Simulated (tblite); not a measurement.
# CH14BNSi5: the cost of one run

Programs: tblite 0.8.0 and PySCF 2.14.0, with density-fitted response routines of our own. Each step states its level of theory. These are calculated values for one molecule in the gas phase, unless marked as measured. Atoms are numbered from 0 throughout.

## Step 1: The starting structure

22 atoms, charge 0, multiplicity 1; geometry from: force field or distance geometry start.

Bonds of the start (Å): Si0–N1 1.78, N1–C2 1.42, C2–Si3 1.88, Si3–B4 1.97, B4–Si5 1.95, Si5–Si6 2.24, Si6–Si7 2.24, Si7–Si3 2.22, Si0–H8 1.47, Si0–H9 1.46, Si0–H10 1.48, N1–H11 1.07, C2–H12 1.09, C2–H13 1.11, Si3–H14 1.46, B4–H15 1.21, Si5–H16 1.47, Si5–H17 1.45, Si6–H18 1.48, Si6–H19 1.46, Si7–H20 1.46, Si7–H21 1.46.

## Step 2: Geometry optimisation with GFN2-xTB

What the job is given:

```
{"job": {"kind": "relax", "xc": "GFN2-xTB", "basis": "xTB"}, "charge": 0, "multiplicity": 1}
Si     3.413700     0.500800     0.097100
N      2.455900    -0.794900     0.857000
C      1.354000    -1.153800     0.028500
Si     0.230600     0.329000    -0.247700
B     -0.807300     0.577200     1.410000
Si    -2.522800    -0.326900     1.250000
Si    -3.136700     0.383600    -0.784700
Si    -1.234100    -0.121100    -1.850400
H      2.870300     0.870500    -1.212200
H      4.785100     0.032900    -0.078000
H      3.431000     1.716200     0.934000
H      2.125100    -0.483700     1.827700
H      1.628500    -1.622100    -0.911100
H      0.755800    -1.904900     0.595200
H      1.050800     1.505300    -0.509800
H     -0.731900     1.630500     1.990800
H     -2.262900    -1.766600     1.142000
H     -3.472200     0.024500     2.289600
H     -3.380700     1.845800    -0.768200
H     -4.285500    -0.362800    -1.286300
H     -1.240000    -1.554600    -2.128600
H     -1.037000     0.694500    -3.046600
```

Launch:

```sh
> OMP_NUM_THREADS=1 python probes_run.py task.json out
```

One launch serves the whole session: the jobs run in the order shown.

**Question.** How long does this first job take on 1 thread of Intel Xeon at 2.50GHz, shared host, and how much memory does it need?

About 14 s, with a peak of 0.19 GiB.
